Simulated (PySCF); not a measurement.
# RhN₆H₁₈ (+3): ligand-field states, part 2 of 3

PySCF 2.14.0. Atoms count from 0.

## (5) Ligand-field states: state-averaged CASSCF (bond length × 0.98)

Job settings and geometry (Å):

```
{"job": {"kind": "lf", "basis": {"metal": "x2c-TZVPall", "ligand": "x2c-SVPall"}, "nevpt": true, "reuse": true}, "charge": 3, "metal": "Rh", "open_shell": "d6"}
Rh     0.000000     0.000000     0.000000
N      0.000000     0.000000     2.053100
H      0.942357     0.000000     2.443437
H     -0.471179     0.816105     2.443437
H     -0.471179    -0.816105     2.443437
N      0.000000     0.000000    -2.053100
H     -0.942357     0.000000    -2.443437
H      0.471179     0.816105    -2.443437
H      0.471179    -0.816105    -2.443437
N      2.053100     0.000000     0.000000
H      2.443437     0.942357     0.000000
H      2.443437    -0.471179     0.816105
H      2.443437    -0.471179    -0.816105
N     -2.053100     0.000000     0.000000
H     -2.443437    -0.942357     0.000000
H     -2.443437     0.471179     0.816105
H     -2.443437     0.471179    -0.816105
N      0.000000     2.053100     0.000000
H      0.000000     2.443437     0.942357
H      0.816105     2.443437    -0.471179
H     -0.816105     2.443437    -0.471179
N     -0.000000    -2.053100     0.000000
H     -0.000000    -2.443437    -0.942357
H      0.816105    -2.443437     0.471179
H     -0.816105    -2.443437     0.471179
```

Method: state-averaged CASSCF of the metal d shell, SC-NEVPT2 on the averaged canonical orbitals, state-interaction spin-orbit coupling.

The log of the run:

```text
basis functions 237, electrons 102, active (6e, 5o)
start from the orbitals of the previous structure
stage 1: DIIS on the effective Fock matrix, level shift 0.30
cycle   1  E = -5114.5249770393  dE = -5.115e+03  max|g| = 1.011e+01
cycle   2  E = -5117.0140597655  dE = -2.489e+00  max|g| = 3.434e-01
cycle   3  E = -5117.0975765032  dE = -8.352e-02  max|g| = 8.265e-02
cycle   4  E = -5117.1042870482  dE = -6.711e-03  max|g| = 3.721e-02
cycle   5  E = -5117.1064077199  dE = -2.121e-03  max|g| = 1.209e-02
cycle   6  E = -5117.1066659981  dE = -2.583e-04  max|g| = 7.969e-03
cycle   7  E = -5117.1067122015  dE = -4.620e-05  max|g| = 3.274e-03
cycle   8  E = -5117.1067229798  dE = -1.078e-05  max|g| = 1.544e-03
cycle   9  E = -5117.1067252514  dE = -2.272e-06  max|g| = 7.853e-04
cycle  10  E = -5117.1067257184  dE = -4.670e-07  max|g| = 3.811e-04
cycle  11  E = -5117.1067258256  dE = -1.072e-07  max|g| = 1.827e-04
cycle  12  E = -5117.1067258501  dE = -2.455e-08  max|g| = 8.390e-05
cycle  13  E = -5117.1067258554  dE = -5.276e-09  max|g| = 3.747e-05
cycle  14  E = -5117.1067258567  dE = -1.311e-09  max|g| = 1.757e-05
cycle  15  E = -5117.1067258570  dE = -2.738e-10  max|g| = 8.326e-06
converged average energy = -5117.1067258570

 mult deg   label        CASSCF/cm-1   NEVPT2/cm-1
   1   1   1Ag                 0.0           0.0
   3   1   3Ag             25049.3       35585.1
   3   2   3Eg             25172.8       35723.7
   3   1   3Ag             30332.7       39962.1
   3   2   3Eg             30454.2       40089.3
   1   1   1Ag             30764.0       40746.8
   1   2   1Eg             30884.0       40880.2
   1   1   1Ag             40802.3       48908.3
   1   2   1Eg             40893.5       49001.4
   5   1   5Ag             43018.6       63630.0
   5   2   5Eg             43313.7       63948.2
   3   2   3Eg             57900.9       75776.9
   3   1   3Ag             57999.6       75868.8
   3   1   3Ag             58288.1       76475.2
   3   2   3Eg             58478.8       76671.1
   3   2   3Eg             63646.9       80184.2
   3   1   3Ag             63686.8       80208.8
   3   2   3Eg             62721.5       80877.6
   3   1   3Ag             63013.6       81120.1
   3   2   3Eg             62924.4       81132.3
   1   1   1Ag             65132.1       82401.1
   1   2   1Eg             65343.0       82641.9
   1   2   1Eg             66781.3       84051.5
   1   1   1Ag             68069.8       85310.9
   1   1   1Ag             72780.4       88243.1
   1   2   1Eg             72869.1       88375.9
   1   1   1Ag             73052.5       89066.6
   1   2   1Eg             73199.3       89225.2
   1   1   1Ag             73634.1       89335.3
   3   1   3Ag             76751.9       89948.1
   3   2   3Eg             76945.3       90170.6
   3   1   3Ag             77603.6       94866.4
   1   2   1Eg             82731.1       96677.2
   1   2   1Eg             86503.5       99715.5
   1   1   1Ag             86671.7       99914.8
   5   2   5Eg             78537.1      104712.8
   1   2   1Eg             95294.4      110175.8
   1   1   1Ag            101439.2      116927.6
   3   2   3Eg             93578.0      117334.6
   3   1   3Ag             97223.7      121189.7
   3   2   3Eg             97364.4      121345.0
   3   2   3Eg             98138.7      122061.9
   3   1   3Ag             98302.8      122241.0
   3   1   3Ag             99023.4      122775.3
   3   2   3Eg            101677.9      124407.7
   3   1   3Ag            105048.9      125794.3
   1   3   1T2g           104988.1      127267.0
   1   1   1Ag            105131.3      127324.7
   1   1   1Ag            107513.7      129456.3
   1   2   1Eg            107686.3      129649.4
   1   2   1Eg            114290.5      130462.4
   1   1   1Ag            115945.3      132143.7
   3   1   3Ag            115283.3      135352.5
   3   2   3Eg            115482.4      135575.0
   3   2   3Eg            116211.0      136250.7
   3   1   3Ag            116317.7      136389.2
   1   2   1Eg            122457.4      141136.4
   1   1   1Ag            122586.8      141291.9
   1   1   1Ag            123267.3      143439.7
   1   2   1Eg            123403.4      143589.1

spin-orbit levels / cm-1
      0.00  x1  1Ag 0.99
  35130.66  x2  3Eg 0.49 3Ag 0.46
  35211.62  x1  3Ag 0.70 3Eg 0.28
  35267.20  x2  3Eg 0.88 3Ag 0.10
  35973.79  x2  3Eg 0.55 3Ag 0.39 3Eg 0.03
  36061.46  x1  3Eg 0.94
  36617.84  x1  3Eg 0.71 3Ag 0.28
  39257.54  x1  3Ag 0.50 3Eg 0.22 1Ag 0.22
  39359.57  x2  3Eg 0.57 1Eg 0.21 3Ag 0.16
  39937.36  x2  3Eg 0.60 3Ag 0.35 3Eg 0.03
  40640.64  x2  3Eg 0.56 3Ag 0.43
  40676.60  x1  3Eg 0.98
  41028.45  x1  3Eg 0.64 3Ag 0.35
  41408.49  x1  1Ag 0.75 3Eg 0.12 3Ag 0.12
  41524.38  x2  1Eg 0.77 3Eg 0.20 3Ag 0.03
  49037.75  x1  1Ag 0.99
  49130.58  x2  1Eg 0.99
  63007.55  x1  5Eg 0.50 5Ag 0.49
  63036.32  x2  5Eg 0.57 5Ag 0.42
  63609.78  x2  5Ag 0.79 5Eg 0.20
  63793.94  x2  5Eg 0.83 5Ag 0.17
  63844.57  x1  5Eg 1.00
  64585.69  x1  5Ag 0.50 5Eg 0.50
  64607.36  x2  5Eg 0.59 5Ag 0.41
  64666.23  x2  5Eg 0.79 5Ag 0.21
  64751.87  x1  5Eg 0.99
  64752.21  x1  5Eg 0.99
  75382.34  x2  3Eg 0.54 3Ag 0.23 3Eg 0.12
  75703.19  x1  3Eg 0.49 3Ag 0.39 3Eg 0.12
  75714.19  x2  3Eg 0.74 3Eg 0.10 3Ag 0.09
```

Wall time 53 s (1 thread of Arm Neoverse N1, shared host); peak memory 0.65 GiB.

Warnings kept with the result: strongly covalent, metal-shell active space is small for this complex.

From this job:

```
             quantity      value
spin-orbit constant ζ  1205 cm⁻¹
```

Powder susceptibility:

```
T (K)  χT (cm³ K/mol)  μ(eff)
    2           0.000    0.03
   20           0.001    0.08
  100           0.004    0.19
  300           0.013    0.33
```

## (6) Ligand-field states: state-averaged CASSCF (bond length × 1.02)

Job settings and geometry (Å):

```
{"job": {"kind": "lf", "basis": {"metal": "x2c-TZVPall", "ligand": "x2c-SVPall"}, "nevpt": true, "reuse": true}, "charge": 3, "metal": "Rh", "open_shell": "d6"}
Rh     0.000000     0.000000     0.000000
N      0.000000     0.000000     2.136900
H      0.942357     0.000000     2.527237
H     -0.471179     0.816105     2.527237
H     -0.471179    -0.816105     2.527237
N      0.000000     0.000000    -2.136900
H     -0.942357     0.000000    -2.527237
H      0.471179     0.816105    -2.527237
H      0.471179    -0.816105    -2.527237
N      2.136900     0.000000     0.000000
H      2.527237     0.942357     0.000000
H      2.527237    -0.471179     0.816105
H      2.527237    -0.471179    -0.816105
N     -2.136900     0.000000     0.000000
H     -2.527237    -0.942357     0.000000
H     -2.527237     0.471179     0.816105
H     -2.527237     0.471179    -0.816105
N      0.000000     2.136900     0.000000
H      0.000000     2.527237     0.942357
H      0.816105     2.527237    -0.471179
H     -0.816105     2.527237    -0.471179
N     -0.000000    -2.136900     0.000000
H     -0.000000    -2.527237    -0.942357
H      0.816105    -2.527237     0.471179
H     -0.816105    -2.527237     0.471179
```

Level: state-averaged CASSCF of the metal d shell, SC-NEVPT2 on the averaged canonical orbitals, state-interaction spin-orbit coupling.

The log of the run:

```text
basis functions 237, electrons 102, active (6e, 5o)
start from the orbitals of the previous structure
stage 1: DIIS on the effective Fock matrix, level shift 0.30
cycle   1  E = -5114.2470602592  dE = -5.114e+03  max|g| = 9.454e+00
cycle   2  E = -5117.0721132604  dE = -2.825e+00  max|g| = 4.043e-01
cycle   3  E = -5117.1776581378  dE = -1.055e-01  max|g| = 1.106e-01
cycle   4  E = -5117.1867886877  dE = -9.131e-03  max|g| = 4.507e-02
cycle   5  E = -5117.1898997944  dE = -3.111e-03  max|g| = 2.010e-02
cycle   6  E = -5117.1903316410  dE = -4.318e-04  max|g| = 1.040e-02
cycle   7  E = -5117.1904116238  dE = -7.998e-05  max|g| = 4.367e-03
cycle   8  E = -5117.1904315706  dE = -1.995e-05  max|g| = 2.077e-03
cycle   9  E = -5117.1904356883  dE = -4.118e-06  max|g| = 1.065e-03
cycle  10  E = -5117.1904365882  dE = -8.999e-07  max|g| = 5.211e-04
cycle  11  E = -5117.1904367760  dE = -1.879e-07  max|g| = 2.482e-04
cycle  12  E = -5117.1904368250  dE = -4.891e-08  max|g| = 1.162e-04
cycle  13  E = -5117.1904368352  dE = -1.028e-08  max|g| = 5.246e-05
cycle  14  E = -5117.1904368378  dE = -2.528e-09  max|g| = 2.455e-05
cycle  15  E = -5117.1904368383  dE = -5.439e-10  max|g| = 1.193e-05
cycle  16  E = -5117.1904368384  dE = -1.282e-10  max|g| = 5.528e-06
converged average energy = -5117.1904368384

 mult deg   label        CASSCF/cm-1   NEVPT2/cm-1
   1   1   1Ag                 0.0           0.0
   3   1   3Ag             18530.4       29542.2
   3   2   3Eg             18618.9       29645.6
   3   1   3Ag             23655.2       34028.6
   3   2   3Eg             23742.5       34118.7
   1   1   1Ag             24468.8       34915.2
   1   2   1Eg             24554.2       35013.9
   1   1   1Ag             34277.1       43275.2
   1   2   1Eg             34345.4       43339.1
   5   1   5Ag             30080.0       51300.2
   5   2   5Eg             30292.7       51538.3
   3   2   3Eg             45123.7       63679.3
   3   1   3Ag             45191.2       63745.6
   3   1   3Ag             45707.0       64471.8
   3   2   3Eg             45833.4       64611.5
   3   2   3Eg             51084.2       68257.4
   3   1   3Ag             51106.2       68271.2
   3   2   3Eg             50044.9       68854.3
   3   1   3Ag             50221.0       69044.9
   3   2   3Eg             50235.5       69195.3
   1   1   1Ag             52799.9       70557.4
   1   2   1Eg             52943.9       70735.2
   1   2   1Eg             54156.2       72113.1
   1   1   1Ag             55472.2       73401.8
   1   1   1Ag             60363.9       76504.8
   1   2   1Eg             60474.8       76824.2
   1   2   1Eg             60342.3       77144.7
   1   1   1Ag             60284.9       77251.3
   1   1   1Ag             60915.5       77552.2
   3   1   3Ag             63953.6       78350.2
   3   2   3Eg             64088.0       78497.0
   3   1   3Ag             64205.7       82925.1
   1   2   1Eg             70013.0       85071.6
   5   2   5Eg             59293.1       86216.9
   1   2   1Eg             73368.0       88238.6
   1   1   1Ag             73486.9       88386.0
   1   2   1Eg             80439.4       98271.1
   3   2   3Eg             74736.9       99155.8
   3   1   3Ag             78505.9      103043.6
   3   2   3Eg             78610.6      103158.8
   3   2   3Eg             79380.9      103996.1
   3   1   3Ag             79501.4      104132.1
   3   1   3Ag             80177.1      104699.0
   1   1   1Ag             85653.0      104816.1
   3   2   3Eg             82965.7      106376.1
   3   1   3Ag             87433.0      108136.4
   1   2   1Eg             86772.9      109022.6
   1   1   1Ag             86876.5      109137.9
   1   1   1Ag             86495.4      109521.2
   1   1   1Ag             89161.5      111617.1
   1   2   1Eg             89286.4      111762.4
   1   2   1Eg             98445.1      113185.9
   1   1   1Ag            100068.4      115064.5
   3   1   3Ag             96939.3      117727.0
   3   2   3Eg             97085.0      117896.6
   3   2   3Eg             97688.0      118680.3
   3   1   3Ag             97763.8      118783.2
   1   1   1Ag            104327.2      123725.7
   1   2   1Eg            104220.6      123909.5
   1   2   1Eg            104351.0      125799.5

spin-orbit levels / cm-1
      0.00  x1  1Ag 0.99
  29060.99  x2  3Eg 0.53 3Ag 0.42
  29151.87  x1  3Ag 0.69 3Eg 0.29
  29192.02  x2  3Eg 0.86 3Ag 0.12
  29936.86  x2  3Eg 0.53 3Ag 0.41 3Eg 0.03
  30004.22  x1  3Eg 0.94
  30608.34  x1  3Eg 0.69 3Ag 0.29
  33292.09  x1  3Ag 0.50 3Eg 0.23 1Ag 0.21
  33367.18  x2  3Eg 0.59 1Eg 0.21 3Ag 0.15
  33976.61  x2  3Eg 0.61 3Ag 0.34 3Eg 0.03
  34729.11  x2  3Eg 0.54 3Ag 0.45
  34755.18  x1  3Eg 0.98
  35145.90  x1  3Eg 0.65 3Ag 0.34
  35612.34  x1  1Ag 0.77 3Ag 0.13 3Eg 0.10
  35698.29  x2  1Eg 0.77 3Eg 0.19 3Ag 0.03
  43412.36  x1  1Ag 0.99
  43475.87  x2  1Eg 0.99
  50670.08  x1  5Eg 0.53 5Ag 0.47
  50692.13  x2  5Eg 0.61 5Ag 0.38
  51315.85  x2  5Ag 0.76 5Eg 0.23
  51451.87  x2  5Eg 0.82 5Ag 0.17
  51486.78  x1  5Eg 0.99
  52283.88  x1  5Ag 0.52 5Eg 0.47
  52296.84  x2  5Eg 0.55 5Ag 0.44
  52337.71  x2  5Eg 0.76 5Ag 0.23
  52410.51  x1  5Eg 0.99
  52412.08  x1  5Eg 0.98
  63298.96  x2  3Eg 0.54 3Ag 0.24 3Eg 0.13
  63647.85  x1  3Eg 0.44 3Ag 0.44 3Eg 0.12
  63648.39  x2  3Eg 0.74 3Ag 0.10 3Eg 0.08
```

Wall time 53 s (1 thread of Arm Neoverse N1, shared host); peak memory 0.65 GiB.

Warnings kept with the result: strongly covalent, metal-shell active space is small for this complex.

From this job:

```
             quantity      value
spin-orbit constant ζ  1213 cm⁻¹
```

Powder susceptibility:

```
T (K)  χT (cm³ K/mol)  μ(eff)
    2           0.000    0.03
   20           0.001    0.10
  100           0.006    0.22
  300           0.018    0.37
```

## (7) Ligand-field states: state-averaged CASSCF (bond length × 1.05)

Job settings and geometry (Å):

```
{"job": {"kind": "lf", "basis": {"metal": "x2c-TZVPall", "ligand": "x2c-SVPall"}, "nevpt": true, "reuse": true}, "charge": 3, "metal": "Rh", "open_shell": "d6"}
Rh     0.000000     0.000000     0.000000
N      0.000000     0.000000     2.199800
H      0.942357     0.000000     2.590137
H     -0.471179     0.816105     2.590137
H     -0.471179    -0.816105     2.590137
N      0.000000     0.000000    -2.199800
H     -0.942357     0.000000    -2.590137
H      0.471179     0.816105    -2.590137
H      0.471179    -0.816105    -2.590137
N      2.199800     0.000000     0.000000
H      2.590137     0.942357     0.000000
H      2.590137    -0.471179     0.816105
H      2.590137    -0.471179    -0.816105
N     -2.199800     0.000000     0.000000
H     -2.590137    -0.942357     0.000000
H     -2.590137     0.471179     0.816105
H     -2.590137     0.471179    -0.816105
N      0.000000     2.199800     0.000000
H      0.000000     2.590137     0.942357
H      0.816105     2.590137    -0.471179
H     -0.816105     2.590137    -0.471179
N     -0.000000    -2.199800     0.000000
H     -0.000000    -2.590137    -0.942357
H      0.816105    -2.590137     0.471179
H     -0.816105    -2.590137     0.471179
```

With the program's defaults for keys left out, this is: state-averaged CASSCF of the metal d shell, SC-NEVPT2 on the averaged canonical orbitals, state-interaction spin-orbit coupling.

The log of the run:

```text
basis functions 237, electrons 102, active (6e, 5o)
start from the orbitals of the previous structure
stage 1: DIIS on the effective Fock matrix, level shift 0.30
cycle   1  E = -5116.0428832200  dE = -5.116e+03  max|g| = 5.449e+00
cycle   2  E = -5117.1802329920  dE = -1.137e+00  max|g| = 2.539e-01
cycle   3  E = -5117.2247898840  dE = -4.456e-02  max|g| = 7.384e-02
cycle   4  E = -5117.2290792631  dE = -4.289e-03  max|g| = 3.002e-02
cycle   5  E = -5117.2300567548  dE = -9.775e-04  max|g| = 1.513e-02
cycle   6  E = -5117.2302142073  dE = -1.575e-04  max|g| = 6.471e-03
cycle   7  E = -5117.2302515004  dE = -3.729e-05  max|g| = 2.771e-03
cycle   8  E = -5117.2302595799  dE = -8.080e-06  max|g| = 1.430e-03
cycle   9  E = -5117.2302617339  dE = -2.154e-06  max|g| = 7.346e-04
cycle  10  E = -5117.2302621612  dE = -4.272e-07  max|g| = 3.657e-04
cycle  11  E = -5117.2302622607  dE = -9.952e-08  max|g| = 1.795e-04
cycle  12  E = -5117.2302622851  dE = -2.437e-08  max|g| = 8.198e-05
cycle  13  E = -5117.2302622913  dE = -6.240e-09  max|g| = 3.911e-05
cycle  14  E = -5117.2302622928  dE = -1.547e-09  max|g| = 1.905e-05
cycle  15  E = -5117.2302622932  dE = -3.693e-10  max|g| = 9.233e-06
converged average energy = -5117.2302622932

 mult deg   label        CASSCF/cm-1   NEVPT2/cm-1
   1   1   1Ag                 0.0           0.0
   3   1   3Ag             14452.8       25822.1
   3   2   3Eg             14519.8       25903.1
   3   1   3Ag             19423.4       30382.1
   3   2   3Eg             19490.2       30450.6
   1   1   1Ag             20541.4       31334.8
   1   2   1Eg             20605.8       31411.6
   1   1   1Ag             30094.0       39851.3
   1   2   1Eg             30148.4       39896.7
   5   1   5Ag             22020.3       43697.0
   5   2   5Eg             22182.9       43884.2
   3   2   3Eg             37149.6       56208.9
   3   1   3Ag             37199.5       56259.6
   3   1   3Ag             37865.1       57062.8
   3   2   3Eg             37955.3       57169.2
   3   2   3Eg             43271.2       60901.0
   3   1   3Ag             43283.9       60907.9
   3   2   3Eg             42100.6       61438.1
   3   1   3Ag             42223.0       61588.4
   3   2   3Eg             42334.9       61831.5
   1   1   1Ag             45145.8       63224.9
   1   2   1Eg             45250.3       63364.5
   1   2   1Eg             46276.6       64743.3
   1   1   1Ag             47609.4       66052.2
   1   1   1Ag             52625.0       69266.0
   1   2   1Eg             52694.1       69367.8
   1   1   1Ag             52256.8       69950.0
   1   2   1Eg             52315.3       70013.1
   1   1   1Ag             52927.7       70295.2
   3   1   3Ag             55856.9       71245.2
   3   2   3Eg             55953.3       71367.2
   5   2   5Eg             47292.8       74769.8
   3   1   3Ag             55551.8       75460.6
   1   2   1Eg             61955.9       77959.5
   1   2   1Eg             64922.0       81288.5
   1   1   1Ag             65010.9       81402.7
   3   2   3Eg             62991.0       87897.4
   1   2   1Eg             70658.9       90175.2
   3   1   3Ag             66888.0       91746.0
   3   2   3Eg             66970.9       91835.8
   3   2   3Eg             67697.5       92821.3
   3   1   3Ag             67790.9       92929.6
   3   1   3Ag             68425.0       93517.2
   3   2   3Eg             71308.9       95219.4
   1   1   1Ag             75137.0       96245.7
   3   1   3Ag             76755.6       97341.2
   1   2   1Eg             75617.7       97607.7
   1   1   1Ag             75697.5       97699.6
   1   1   1Ag             75017.1       98408.7
   1   1   1Ag             77762.6      100581.2
   1   2   1Eg             77858.0      100696.3
   1   2   1Eg             89121.7      103162.6
   1   1   1Ag             90600.6      105530.0
   3   1   3Ag             85539.9      106828.2
   3   2   3Eg             85652.4      106965.6
   3   2   3Eg             86082.7      107860.8
   3   1   3Ag             86139.2      107940.6
   1   2   1Eg             92901.9      112772.3
   1   1   1Ag             92966.8      112853.1
   1   1   1Ag             92142.6      115135.5

spin-orbit levels / cm-1
      0.00  x1  1Ag 0.99
  25323.78  x2  3Eg 0.55 3Ag 0.39
  25421.25  x1  3Ag 0.68 3Eg 0.30
  25451.95  x2  3Eg 0.85 3Ag 0.13
  26220.87  x2  3Eg 0.51 3Ag 0.43 3Eg 0.03
  26274.80  x1  3Eg 0.94
  26912.94  x1  3Eg 0.67 3Ag 0.30
  29618.05  x1  3Ag 0.50 3Eg 0.24 1Ag 0.21
  29676.60  x2  3Eg 0.60 1Eg 0.20 3Ag 0.14
  30312.56  x2  3Eg 0.61 3Ag 0.33 3Eg 0.03
  31098.56  x2  3Eg 0.52 3Ag 0.46
  31118.32  x1  3Eg 0.98
  31538.45  x1  3Eg 0.66 3Ag 0.34
  32064.44  x1  1Ag 0.77 3Ag 0.13 3Eg 0.09
  32131.12  x2  1Eg 0.78 3Eg 0.18 3Ag 0.03
  39992.95  x1  1Ag 0.99
  40038.55  x2  1Eg 0.99
  43073.83  x1  5Eg 0.54 5Ag 0.45
  43091.46  x2  5Eg 0.63 5Ag 0.36
  43750.06  x2  5Ag 0.74 5Eg 0.25
  43857.19  x2  5Eg 0.82 5Ag 0.17
  43881.39  x1  5Eg 0.99
  44712.76  x1  5Ag 0.52 5Eg 0.47
  44720.30  x2  5Eg 0.54 5Ag 0.44
  44750.02  x2  5Eg 0.73 5Ag 0.26
  44814.66  x1  5Eg 0.99
  44819.09  x1  5Eg 0.96
  55840.60  x2  3Eg 0.53 3Ag 0.24 3Eg 0.13
  56206.60  x2  3Eg 0.74 3Ag 0.10 3Eg 0.08
  56209.47  x1  3Ag 0.46 3Eg 0.41 3Eg 0.12
```

It took 52 s on 1 thread of Arm Neoverse N1, shared host; peak memory 0.65 GiB.

Warnings kept with the result: strongly covalent, metal-shell active space is small for this complex.

In short:

```
             quantity      value
spin-orbit constant ζ  1217 cm⁻¹
```

Powder susceptibility:

```
T (K)  χT (cm³ K/mol)  μ(eff)
    2           0.000    0.03
   20           0.001    0.11
  100           0.007    0.24
  300           0.021    0.41
```

(Continued in part 3 of 3.)
